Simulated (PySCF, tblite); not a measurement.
# CH12AsOPSi3: geometry, infrared bands and NMR shifts

What infrared bands and NMR shifts should CH12AsOPSi3 (`C[Si@@H](O)[As]([SiH3])[SiH2]P`) show?

Computed with tblite 0.8.0 and PySCF 2.14.0, with density-fitted response routines of our own, on a single molecule in the gas phase. Atoms count from 0, in the outputs and in this text.

**1. Starting geometry**

19 atoms, charge 0, multiplicity 1; geometry from: force field or distance geometry start.

Bonds of the start (Å): C0–Si1 1.87, Si1–O2 1.72, Si1–As3 2.32, As3–Si4 2.31, As3–Si5 2.30, Si5–P6 2.21, C0–H7 1.10, C0–H8 1.12, C0–H9 1.10, Si1–H10 1.46, O2–H11 0.97, Si4–H12 1.48, Si4–H13 1.47, Si4–H14 1.48, Si5–H15 1.49, Si5–H16 1.48, P6–H17 1.45, P6–H18 1.44.

**2. Optimising the geometry with GFN2-xTB**

Job settings and geometry (Å):

```
{"job": {"kind": "relax", "xc": "GFN2-xTB", "basis": "xTB"}, "charge": 0, "multiplicity": 1}
C     -1.780300    -2.266300     0.318800
Si    -1.720700    -0.409900     0.530900
O     -1.527200     0.056200     2.171500
As     0.005500     0.421100    -0.779400
Si    -0.746100     2.432100    -1.632300
Si     1.996500     0.606200     0.359000
P      3.448000    -0.763800    -0.600200
H     -2.160000    -2.680200     1.268500
H     -2.471800    -2.500400    -0.524000
H     -0.764600    -2.628500     0.098700
H     -2.976400     0.125300     0.022500
H     -0.980800    -0.608100     2.629200
H     -1.436700     3.129400    -0.528700
H      0.329900     3.224100    -2.243000
H     -1.794300     2.084900    -2.623400
H      1.872900     0.217900     1.796600
H      2.572100     1.963300     0.297200
H      3.316500    -2.107700    -0.059500
H      4.807500    -0.286300    -0.509900
```

Run with:

```
$ OMP_NUM_THREADS=1 python probes_run.py task.json out
```

The driver reads the jobs from task.json and runs them one after another.

Standard output:

```text
step      E/eV     max force
  0    -609.79774    2.091
  1    -610.05433    1.409
  2    -610.35888    2.112
  3    -610.52646    1.545
  4    -610.70445    0.896
  5    -610.73866    0.527
  6    -610.77862    0.454
  7    -610.79695    0.413
  8    -610.81819    0.340
  9    -610.83254    0.310
 10    -610.84791    0.342
 11    -610.86432    0.453
 12    -610.87983    0.358
 13    -610.88871    0.198
 14    -610.89512    0.194
 15    -610.90154    0.244
 16    -610.90757    0.257
 17    -610.91348    0.199
 18    -610.91868    0.184
 19    -610.92363    0.266
 20    -610.93029    0.345
 21    -610.93904    0.330
 22    -610.94756    0.261
 23    -610.95560    0.339
 24    -610.96478    0.353
 25    -610.97602    0.330
 26    -610.99033    0.333
 27    -611.00405    0.344
 28    -610.95006    1.868
 29    -611.01823    0.323
 30    -611.02311    0.216
 31    -611.03572    0.258
 32    -611.03919    0.198
 33    -611.04525    0.152
 34    -611.04813    0.112
 35    -611.05274    0.145
 36    -611.05608    0.199
 37    -611.06009    0.215
 38    -611.06359    0.149
 39    -611.06589    0.092
 40    -611.06716    0.091
 41    -611.06857    0.110
 42    -611.07032    0.139
 43    -611.07151    0.127
 44    -611.07254    0.136
 45    -611.07335    0.092
 46    -611.07472    0.079
 47    -611.07565    0.124
 48    -611.07717    0.148
 49    -611.07820    0.107
 50    -611.07918    0.068
 51    -611.08010    0.080
 52    -611.08111    0.076
 53    -611.08189    0.090
 54    -611.08244    0.063
 55    -611.08295    0.094
 56    -611.08349    0.094
 57    -611.08413    0.083
 58    -611.08522    0.076
 59    -611.08598    0.058
 60    -611.08673    0.071
 61    -611.08727    0.061
 62    -611.08772    0.069
 63    -611.08816    0.067
 64    -611.08872    0.055
 65    -611.08928    0.055
 66    -611.08970    0.043
 67    -611.08996    0.036
 68    -611.09021    0.035
 69    -611.09051    0.038
 70    -611.09089    0.050
 71    -611.09131    0.050
 72    -611.09179    0.059
 73    -611.09240    0.067
 74    -611.09321    0.078
 75    -611.09410    0.090
 76    -611.09479    0.062
 77    -611.09515    0.034
 78    -611.09534    0.032
 79    -611.09553    0.032
 80    -611.09574    0.037
 81    -611.09596    0.034
 82    -611.09616    0.033
 83    -611.09635    0.036
 84    -611.09653    0.046
 85    -611.09672    0.039
 86    -611.09691    0.033
 87    -611.09707    0.032
 88    -611.09732    0.046
 89    -611.09770    0.068
 90    -611.09832    0.076
 91    -611.09910    0.059
 92    -611.09979    0.061
 93    -611.10023    0.067
 94    -611.10056    0.071
 95    -611.10097    0.065
 96    -611.10162    0.054
 97    -611.10277    0.052
 98    -611.10316    0.045
 99    -611.10362    0.034
100    -611.10386    0.035
101    -611.10417    0.035
102    -611.10448    0.036
103    -611.10487    0.036
104    -611.10524    0.033
105    -611.10552    0.033
106    -611.10567    0.031
107    -611.10566    0.068
108    -611.10585    0.029
109    -611.10597    0.025
110    -611.10629    0.033
111    -611.10658    0.042
112    -611.10687    0.045
113    -611.10713    0.044
114    -611.10743    0.040
115    -611.10782    0.046
116    -611.10829    0.055
117    -611.10865    0.047
118    -611.10896    0.053
119    -611.10940    0.054
120    -611.10993    0.059
121    -611.11054    0.077
122    -611.11127    0.061
123    -611.11184    0.055
124    -611.11221    0.060
125    -611.11268    0.052
126    -611.11340    0.075
127    -611.11425    0.070
128    -611.11487    0.063
129    -611.11538    0.051
130    -611.11575    0.036
131    -611.11605    0.034
132    -611.11628    0.037
133    -611.11655    0.034
134    -611.11674    0.039
135    -611.11697    0.052
136    -611.11731    0.059
137    -611.11783    0.059
138    -611.11847    0.050
139    -611.11907    0.059
140    -611.11954    0.074
141    -611.11992    0.049
142    -611.12034    0.044
143    -611.12090    0.048
144    -611.12140    0.066
145    -611.12187    0.054
146    -611.12241    0.044
147    -611.12295    0.047
148    -611.12349    0.052
149    -611.12434    0.082
150    -611.12547    0.092
151    -611.12724    0.107
152    -611.12810    0.115
153    -611.12940    0.064
154    -611.13014    0.053
155    -611.13106    0.054
156    -611.13161    0.068
157    -611.13231    0.046
158    -611.13269    0.051
159    -611.13302    0.048
160    -611.13336    0.051
161    -611.13370    0.045
162    -611.13405    0.052
163    -611.13452    0.060
164    -611.13513    0.062
165    -611.13596    0.071
166    -611.13708    0.085
167    -611.13841    0.076
168    -611.14014    0.104
169    -611.14181    0.086
170    -611.14309    0.111
171    -611.14418    0.100
172    -611.14545    0.101
173    -611.14641    0.075
174    -611.14726    0.087
175    -611.14790    0.073
176    -611.14848    0.054
177    -611.14900    0.057
178    -611.14961    0.061
179    -611.15022    0.059
180    -611.15079    0.050
181    -611.15112    0.061
182    -611.15158    0.063
183    -611.15196    0.050
184    -611.15261    0.052
185    -611.15307    0.068
186    -611.15363    0.063
187    -611.15419    0.056
188    -611.15481    0.039
189    -611.15538    0.039
190    -611.15586    0.047
191    -611.15632    0.059
192    -611.15679    0.058
193    -611.15729    0.048
194    -611.15774    0.048
195    -611.15818    0.047
196    -611.15873    0.081
197    -611.15949    0.089
198    -611.16069    0.089
199    -611.16253    0.092
200    -611.16354    0.089
201    -611.16405    0.085
202    -611.16492    0.075
203    -611.16547    0.049
204    -611.16597    0.057
205    -611.16687    0.068
206    -611.16744    0.071
207    -611.16817    0.066
208    -611.16881    0.065
209    -611.16947    0.050
210    -611.16993    0.067
211    -611.17022    0.045
212    -611.17056    0.048
213    -611.17095    0.048
214    -611.17174    0.070
215    -611.17261    0.079
216    -611.17365    0.080
217    -611.17465    0.073
218    -611.17595    0.107
219    -611.17729    0.104
220    -611.17950    0.116
221    -611.18114    0.092
222    -611.18246    0.086
223    -611.18385    0.090
224    -611.18510    0.080
225    -611.18611    0.075
226    -611.18725    0.078
227    -611.18868    0.107
228    -611.18995    0.091
229    -611.19164    0.080
230    -611.19302    0.100
231    -611.19399    0.071
232    -611.19542    0.089
233    -611.19700    0.105
234    -611.19880    0.111
235    -611.20033    0.083
236    -611.20149    0.069
237    -611.20201    0.057
238    -611.20249    0.039
239    -611.20286    0.039
240    -611.20308    0.026
241    -611.20324    0.023
242    -611.20337    0.021
243    -611.20348    0.022
244    -611.20359    0.021
245    -611.20370    0.023
246    -611.20382    0.028
247    -611.20394    0.026
248    -611.20405    0.022
249    -611.20415    0.021
250    -611.20423    0.018
251    -611.20434    0.020
252    -611.20448    0.026
253    -611.20465    0.034
254    -611.20482    0.039
255    -611.20496    0.029
256    -611.20508    0.025
257    -611.20518    0.024
258    -611.20527    0.025
259    -611.20536    0.019
260    -611.20541    0.014
261    -611.20545    0.015
262    -611.20548    0.019
263    -611.20550    0.017
264    -611.20552    0.011
265    -611.20554    0.013
266    -611.20556    0.012
267    -611.20558    0.015
268    -611.20561    0.017
269    -611.20566    0.016
270    -611.20569    0.012
271    -611.20572    0.016
272    -611.20576    0.021
273    -611.20583    0.026
274    -611.20590    0.026
275    -611.20596    0.021
276    -611.20601    0.015
277    -611.20606    0.020
278    -611.20612    0.024
279    -611.20618    0.021
280    -611.20624    0.014
281    -611.20627    0.013
282    -611.20631    0.018
283    -611.20636    0.020
284    -611.20642    0.016
285    -611.20648    0.014
286    -611.20652    0.018
287    -611.20657    0.023
288    -611.20662    0.020
289    -611.20668    0.016
290    -611.20671    0.013
291    -611.20674    0.013
292    -611.20678    0.013
293    -611.20680    0.011
294    -611.20682    0.010
```

Relaxation path: (not every step is listed)

| step | energy from step 0 (eV) | largest force (eV/Å) |
| --- | --- | --- |
| 0 | 0.0000 | 2.0913 |
| 1 | -0.2566 | 1.4093 |
| 2 | -0.5611 | 2.1123 |
| 3 | -0.7287 | 1.5450 |
| 4 | -0.9067 | 0.8958 |
| 5 | -0.9409 | 0.5268 |
| 6 | -0.9809 | 0.4543 |
| 7 | -0.9992 | 0.4126 |
| 8 | -1.0204 | 0.3397 |
| 36 | -1.2583 | 0.1994 |
| 64 | -1.2910 | 0.0548 |
| 92 | -1.3021 | 0.0610 |
| 120 | -1.3122 | 0.0586 |
| 148 | -1.3257 | 0.0524 |
| 176 | -1.3507 | 0.0540 |
| 204 | -1.3682 | 0.0572 |
| 232 | -1.3977 | 0.0889 |
| 260 | -1.4077 | 0.0144 |
| 288 | -1.4089 | 0.0201 |
| 289 | -1.4089 | 0.0165 |
| 290 | -1.4090 | 0.0132 |
| 291 | -1.4090 | 0.0135 |
| 292 | -1.4090 | 0.0135 |
| 293 | -1.4091 | 0.0114 |
| 294 | -1.4091 | 0.0099 |

Distances of close pairs at the start and the end, largest changes first:

| bond | before (Å) | after (Å) | change (Å) |
| --- | --- | --- | --- |
| Si1–O2 | 1.716 | 1.637 | -0.079 |
| P6–H17 | 1.455 | 1.381 | -0.074 |
| P6–H18 | 1.444 | 1.377 | -0.067 |
| Si5–P6 | 2.214 | 2.252 | +0.038 |
| C0–Si1 | 1.869 | 1.904 | +0.035 |
| C0–H8 | 1.115 | 1.086 | -0.029 |
| As3–Si5 | 2.301 | 2.321 | +0.020 |
| O2–H11 | 0.974 | 0.954 | -0.020 |

The final coordinates are the input of the step that follows.

**3. Harmonic vibrations with GFN2-xTB**

Job settings and geometry (Å):

```
{"job": {"kind": "ir", "xc": "GFN2-xTB", "basis": "xTB"}, "charge": 0, "multiplicity": 1}
C     -1.750546    -2.265113     0.877963
Si    -1.757625    -0.458047     0.278258
O     -1.400944     0.559457     1.510654
As    -0.079253    -0.112617    -1.296299
Si    -0.304228     2.196435    -1.498129
Si     1.671176    -0.119873     0.228365
P      3.488176     0.665397    -0.845976
H     -2.541305    -2.468360     1.594304
H     -1.885071    -2.942783     0.039986
H     -0.803018    -2.509425     1.352123
H     -3.123664    -0.149406    -0.189770
H     -1.916462     0.564784     2.313658
H     -0.401238     2.936595    -0.234620
H      0.830111     2.739175    -2.255904
H     -1.529486     2.485151    -2.262906
H      1.949030    -1.492551     0.708209
H      1.615249     0.705282     1.447721
H      3.526818    -0.374427    -1.753912
H      4.402475     0.049576    -0.021187
```

Standard output:

```text
mode    cm-1     km/mol
  1      18.5      0.89
  2      30.6      0.64
  3      61.5      0.55
  4      65.6      1.10
  5      76.8      5.15
  6      83.2      0.12
  7      98.3      2.44
  8     111.3      0.47
  9     114.9      0.07
 10     134.7      0.17
 11     178.7     12.91
 12     224.0      0.96
 13     306.0    103.21
 14     337.5      0.18
 15     345.3      5.62
 16     356.0      7.50
 17     377.0     38.14
 18     454.8     30.42
 19     467.1      7.28
 20     480.8     33.14
 21     547.9      2.66
 22     622.0    485.54
 23     623.7     99.15
 24     661.3     65.76
 25     676.2     76.31
 26     709.8    152.30
 27     724.2     76.97
 28     772.0    461.07
 29     787.5    286.61
 30     789.3    104.57
 31     805.5    159.94
 32     813.1    117.33
 33     814.2    118.95
 34     836.9    308.70
 35     869.6    216.89
 36    1157.6     13.75
 37    1370.5     20.02
 38    1485.8      0.30
 39    1488.8      1.52
 40    2085.0    290.94
 41    2117.6    337.24
 42    2151.2    113.88
 43    2167.1    426.17
 44    2207.0    275.90
 45    2211.6    264.82
 46    2314.2    125.66
 47    2416.0    134.68
 48    3022.9     34.42
 49    3033.2     37.17
 50    3039.0     15.43
 51    3641.5      1.77
```

Which atoms move in the most intense modes:

| cm⁻¹ | km/mol | atoms |
| --- | --- | --- |
| 622 | 485.5 | H10 32 %, H15 29 %, H16 14 %, H18 13 % |
| 772 | 461.1 | H13 23 %, H12 22 %, H14 18 % |
| 788 | 286.6 | H11 27 %, H14 15 %, H13 15 %, H8 13 % |
| 837 | 308.7 | H11 28 %, H7 22 %, O2 12 %, Si1 10 % |
| 2085 | 290.9 | H15 94 % |
| 2118 | 337.2 | H10 95 % |
| 2167 | 426.2 | H14 93 % |
| 2207 | 275.9 | H13 96 % |

**4. Shielding tensors: PBE0/pcSseg-1**

Settings changed since step 3:

```diff
@@ -1,2 +1,2 @@
-{"job": {"kind": "ir", "xc": "GFN2-xTB", "basis": "xTB"}, "charge": 0, "multiplicity": 1}
+{"job": {"kind": "nmr", "xc": "PBE0", "basis": "pcSseg-1"}, "charge": 0, "multiplicity": 1}
 C     -1.750546    -2.265113     0.877963
```

With the program's defaults for keys left out, this is: GIAO PBE0/pcSseg-1 NMR shielding, non-relativistic, gas phase.

Standard output:

```text
coarse grid: 73008 points
cycle   1  E = -3565.0212032794  dE = -4.558e-01  |g| = 1.000e+00  |ddm| = 4.048e+00
cycle   2  E = -3564.8970170435  dE =  1.242e-01  |g| = 1.200e+00  |ddm| = 1.699e+00
cycle   3  E = -3565.1331391258  dE = -2.361e-01  |g| = 2.288e-01  |ddm| = 1.304e+00
cycle   4  E = -3565.1420825514  dE = -8.943e-03  |g| = 5.274e-02  |ddm| = 2.179e-01
cycle   5  E = -3565.1426235977  dE = -5.410e-04  |g| = 1.365e-02  |ddm| = 5.572e-02
cycle   6  E = -3565.1426717323  dE = -4.813e-05  |g| = 2.515e-03  |ddm| = 1.549e-02
cycle   7  E = -3565.1426730232  dE = -1.291e-06  |g| = 5.801e-04  |ddm| = 3.404e-03
final grid: 147664 points
cycle   8  E = -3565.1427091013  dE = -2.004e-08  |g| = 6.746e-04  |ddm| = 2.589e-03
cycle   9  E = -3565.1427090056  dE =  9.568e-08  |g| = 8.855e-04  |ddm| = 2.205e-03
cycle  10  E = -3565.1427092577  dE = -2.520e-07  |g| = 7.283e-05  |ddm| = 1.206e-03
cycle  11  E = -3565.1427092585  dE = -8.040e-10  |g| = 1.387e-05  |ddm| = 7.020e-05
converged SCF energy = -3565.1427092585

GIAO shielding tensors (ppm)
atom      isotropic    diamagn.    paramagn.     s11        s22        s33       span
  0 C      181.890     255.795     -73.905    168.312    184.333    193.024     24.712
  1 Si     338.945     879.906    -540.960    282.247    350.196    384.393    102.145
  2 O      292.963     391.246     -98.283    262.203    293.742    322.945     60.742
  3 As    2067.506    2884.591    -817.085   1954.508   2014.405   2233.605    279.097
  4 Si     432.136     879.987    -447.851    395.588    426.304    474.518     78.930
  5 Si     405.156     881.431    -476.275    370.044    390.228    455.196     85.152
  6 P      616.225     967.540    -351.315    535.769    611.221    701.686    165.917
  7 H       31.192      28.669       2.523     26.723     27.749     39.104     12.381
  8 H       31.622      30.775       0.847     26.531     29.994     38.340     11.809
  9 H       31.097      33.321      -2.224     25.827     31.435     36.031     10.203
 10 H       25.877      28.825      -2.949     22.705     23.363     31.562      8.857
 11 H       30.482      31.357      -0.875     21.686     24.249     45.510     23.824
 12 H       27.267      28.691      -1.424     22.827     25.633     33.342     10.515
 13 H       27.417      28.868      -1.451     22.527     25.917     33.808     11.281
 14 H       27.467      28.772      -1.305     23.222     24.571     34.608     11.386
 15 H       26.608      31.118      -4.509     21.041     26.200     32.584     11.542
 16 H       26.854      30.226      -3.373     21.964     26.588     32.009     10.045
 17 H       30.666      30.829      -0.163     24.562     29.322     38.115     13.553
 18 H       30.458      29.902       0.556     24.578     26.737     40.058     15.479
```

Run time: 52 s. Hardware: 1 thread of Arm Neoverse V2, shared host; peak memory 1 GiB.

The references, computed at this level on geometries of the same kind, shield at (ppm): 1H TMS 31.72, 13C TMS 186.9, 29Si TMS 349.2, 17O H2O 336.1, 31P H3PO4 318.4, 75As AsH3 1989. Their shielding less the atom's gives the shift. The references are single molecules in the gas phase, so shifts against H2O, NH3, PH3, H3PO4 or CFCl3 are not on the usual liquid scales and can be off by tens of ppm. Shifts against hydride references such as AlH4− lie on their own scale. Atoms listed in one row are averaged.

| atoms | environment | σ (ppm) | δ (ppm) |
| --- | --- | --- | --- |
| C0 | methyl carbon bonded to Si | 181.9 | 5.0 |
| H10 | hydrogen on a silicon bonded to C, As, O | 25.88 | 5.84 |
| H15 | hydrogen on a silicon bonded to As, P | 26.61 | 5.11 |
| H16 | hydrogen on a silicon bonded to As, P | 26.85 | 4.86 |
| H12, H13, H14 | hydrogen on a silicon bonded to As | 27.38 | 4.33 |
| H11 | hydrogen on an oxygen bonded to Si | 30.48 | 1.24 |
| H17, H18 | hydrogen on a phosphorus bonded to Si | 30.56 | 1.16 |
| H7, H8, H9 | hydrogen on a methyl carbon bonded to Si | 31.30 | 0.41 |
| Si1 | silicon bonded to C, As, O, H | 338.9 | 10.2 |
| Si5 | silicon bonded to As, P, 2 H | 405.2 | -56.0 |
| Si4 | silicon bonded to As, 3 H | 432.1 | -83.0 |
| O2 | oxygen bonded to Si, H | 293.0 | 43.1 |
| As3 | arsenic bonded to 3 Si | 2068 | -79 |
| P6 | phosphorus bonded to Si, 2 H | 616.2 | -297.9 |

Charges from the same density, by scheme (e):

| atoms | Mulliken | IAO | Hirshfeld | ESP fit |
| --- | --- | --- | --- | --- |
| C0 | -0.65 | -0.73 | -0.22 | -0.73 |
| Si1 | 0.94 | 0.95 | 0.36 | 0.81 |
| O2 | -0.56 | -0.80 | -0.30 | -0.80 |
| As3 | -0.78 | -0.27 | -0.06 | -0.37 |
| Si4 | 0.41 | 0.39 | 0.23 | 0.42 |
| Si5 | 0.33 | 0.36 | 0.20 | 0.42 |
| P6 | -0.21 | -0.10 | -0.03 | -0.38 |

Mayer bond orders: C0–Si1 0.94, Si1–O2 0.99, Si1–As3 0.87, As3–Si4 0.89, As3–Si5 0.91, Si5–P6 0.99.

**5. Summary of results**

```
                                                              quantity                                         value
                             strongest single infrared mode (GFN2-xTB)                          622 cm⁻¹, 486 km/mol
                                          zero-point energy (GFN2-xTB)                                 73.3 kcal/mol
                                13C shifts against TMS (PBE0/pcSseg-1)                                       5.0 ppm
1H shifts against TMS (PBE0/pcSseg-1, means over atoms taken as alike)  5.84, 5.11, 4.86, 4.33, 1.24, 1.16, 0.41 ppm
                               29Si shifts against TMS (PBE0/pcSseg-1)                        10.2, -56.0, -83.0 ppm
                                17O shifts against H2O (PBE0/pcSseg-1)                                      43.1 ppm
                              75As shifts against AsH3 (PBE0/pcSseg-1)                                       -79 ppm
                              31P shifts against H3PO4 (PBE0/pcSseg-1)                                    -297.9 ppm
```

In words: Over 294 steps the energy fell by 1.409 eV; of the close pairs, Si1–O2 changed most, 1.716 to 1.637 Å. All 51 modes are real, so the xTB geometry is a minimum. GFN2-xTB is a fitted tight-binding method: band positions and strengths are rough. Its intensities can rank the bands wrongly. At PBE0/pcSseg-1: The widest tensor belongs to As3: span 279 ppm, with a paramagnetic part of -817 ppm. Spin-orbit coupling is left out, which matters for shieldings and couplings at and beside the heavy atoms.
